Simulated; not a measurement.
# GeH6SSi: rigid scan of one bond angle

Wanted for GeH6SSi: a rigid scan of one bond angle.

All numbers are computed with the Python package of the program. Level of theory: PBE/def2-SVP.

### Step 1. Starting point

Bond lengths: Si1–Ge2 2.246 Å, Ge2–S3 2.213 Å, Si1–H4 1.424 Å, Si1–H5 1.499 Å, Si1–H6 1.513 Å, Ge2–H7 1.580 Å, Ge2–H8 1.535 Å, S3–H9 1.431 Å. Angles: Si1–Ge2–S3 109.0°, Si1–Ge2–H7 109.6°, Si1–Ge2–H8 110.1°, S3–Ge2–H7 109.9°, S3–Ge2–H8 110.4°, H7–Ge2–H8 107.9°, Ge2–Si1–H4 110.8°, Ge2–Si1–H5 112.1°, Ge2–Si1–H6 111.8°, H4–Si1–H5 107.4°, H4–Si1–H6 107.1°, H5–Si1–H6 107.4°, Ge2–S3–H9 93.0°.

The script holds or builds the structure itself.

### Step 2. Script

geh6ssi_bend.py

```python
"""Energy of GeH6SSi against one bond angle."""

import dft as az
from ase import Atoms

atoms = Atoms(["Si", "Ge", "S", "H", "H", "H", "H", "H", "H"], positions=[
    (-0.8872, 0.9662, -0.7478),
    (0.6158, -0.5136, 0.0239),
    (0.1528, -0.9737, 2.1385),
    (-2.2091, 0.4448, -0.6486),
    (-0.6483, 1.3132, -2.1862),
    (-0.8595, 2.2583, 0.039),
    (2.0677, 0.0983, -0.0885),
    (0.5778, -1.7938, -0.8218),
    (1.2785, -1.846, 2.2743),
])

# start the scan from a relaxed geometry
first = (
    az.Crystal.molecule_from_ase(atoms).calculation()
    .basis(gaussian="def2-SVP")
    .functional("PBE")
    .relax(force_tolerance=0.02, max_steps=80)
)
atoms.positions = first.run(threads=1, backend="cpu").report["positions_ang"]

rows = []
for angle in [90, 100, 110, 120, 135, 150, 165, 179]:
    bent = atoms.copy()
    bent.set_angle(1, 2, 8, angle, indices=[8])
    base = (
        az.Crystal.molecule_from_ase(bent).calculation()
        .basis(gaussian="def2-SVP")
        .functional("PBE")
    )
    rows.append((angle, base.run(threads=1, backend="cpu").report["free_energy_ev"]))
floor = min(e for _, e in rows)
for angle, e in rows:
    print(f"angle Ge1-S2-H8 = {angle:3d} deg   {1000 * (e - floor):9.1f} meV")
```

### Step 3. Running it

Launch:

```console
> python geh6ssi_bend.py
```

Output:

```text
angle Ge1-S2-H8 =  90 deg         0.0 meV
angle Ge1-S2-H8 = 100 deg         4.7 meV
angle Ge1-S2-H8 = 110 deg       104.6 meV
angle Ge1-S2-H8 = 120 deg       291.4 meV
angle Ge1-S2-H8 = 135 deg       705.8 meV
angle Ge1-S2-H8 = 150 deg      1215.8 meV
angle Ge1-S2-H8 = 165 deg      1689.6 meV
angle Ge1-S2-H8 = 179 deg      1919.0 meV
```

Wall time 40 s (1 thread of Arm Neoverse V2, shared host); peak memory 0.21 GiB.

### Step 4. The relaxation of run 0, step by step

The steps of the relaxation:

```csv
step,E - E(step 1) (eV),largest force component (eV/Å)
1,0.0000,2.0224
2,-0.2560,0.4648
3,-0.2744,0.0956
4,-0.2770,0.0316
5,-0.2772,0.0237
6,-0.2773,0.0121
```

Step 1 is the start.

Before: Bond lengths: Si1–Ge2 2.246 Å, Ge2–S3 2.213 Å, Si1–H4 1.424 Å, Si1–H5 1.499 Å, Si1–H6 1.513 Å, Ge2–H7 1.580 Å, Ge2–H8 1.535 Å, S3–H9 1.431 Å. Angles: Si1–Ge2–S3 109.0°, Si1–Ge2–H7 109.6°, Si1–Ge2–H8 110.1°, S3–Ge2–H7 109.9°, S3–Ge2–H8 110.4°, H7–Ge2–H8 107.9°, Ge2–Si1–H4 110.8°, Ge2–Si1–H5 112.1°, Ge2–Si1–H6 111.8°, H4–Si1–H5 107.4°, H4–Si1–H6 107.1°, H5–Si1–H6 107.4°, Ge2–S3–H9 93.0°.

After: Bond lengths: Si1–Ge2 2.395 Å, Ge2–S3 2.259 Å, Si1–H4 1.503 Å, Si1–H5 1.505 Å, Si1–H6 1.503 Å, Ge2–H7 1.556 Å, Ge2–H8 1.556 Å, S3–H9 1.363 Å. Angles: Si1–Ge2–S3 105.8°, Si1–Ge2–H7 111.5°, Si1–Ge2–H8 111.5°, S3–Ge2–H7 109.9°, S3–Ge2–H8 110.0°, H7–Ge2–H8 108.2°, Ge2–Si1–H4 109.8°, Ge2–Si1–H5 109.3°, Ge2–Si1–H6 109.8°, H4–Si1–H5 109.2°, H4–Si1–H6 109.5°, H5–Si1–H6 109.2°, Ge2–S3–H9 94.7°.

Run 0 is this relaxation; the runs after it count from 1.

### Step 5. The engine's runs

One row for each of the 8 runs:

```
run  energy from run 1 (eV)  SCF cycles  CPU time (s)
  1                  0.0000          16           2.3
  2                  0.0047          14           2.1
  3                  0.1046          16           2.3
  4                  0.2914          16           2.3
  5                  0.7058          17           2.3
  6                  1.2158          17           2.3
  7                  1.6896          18           2.4
  8                  1.9190          17           2.3
```

### Step 6. Summary of results

```
                    quantity                    value
               runs compared                        8
angle Ge1-S2-H8 (as printed)  179 deg      1919.0 meV
```

All 8 runs converged, in 14 to 18 cycles. Run 0: After 5 moves the largest shift is 0.108 Å, of atom 4 (H). The scan is rigid, and the energies are electronic, in a modest basis. The zero is the lowest point of the grid, which needn't be the minimum.
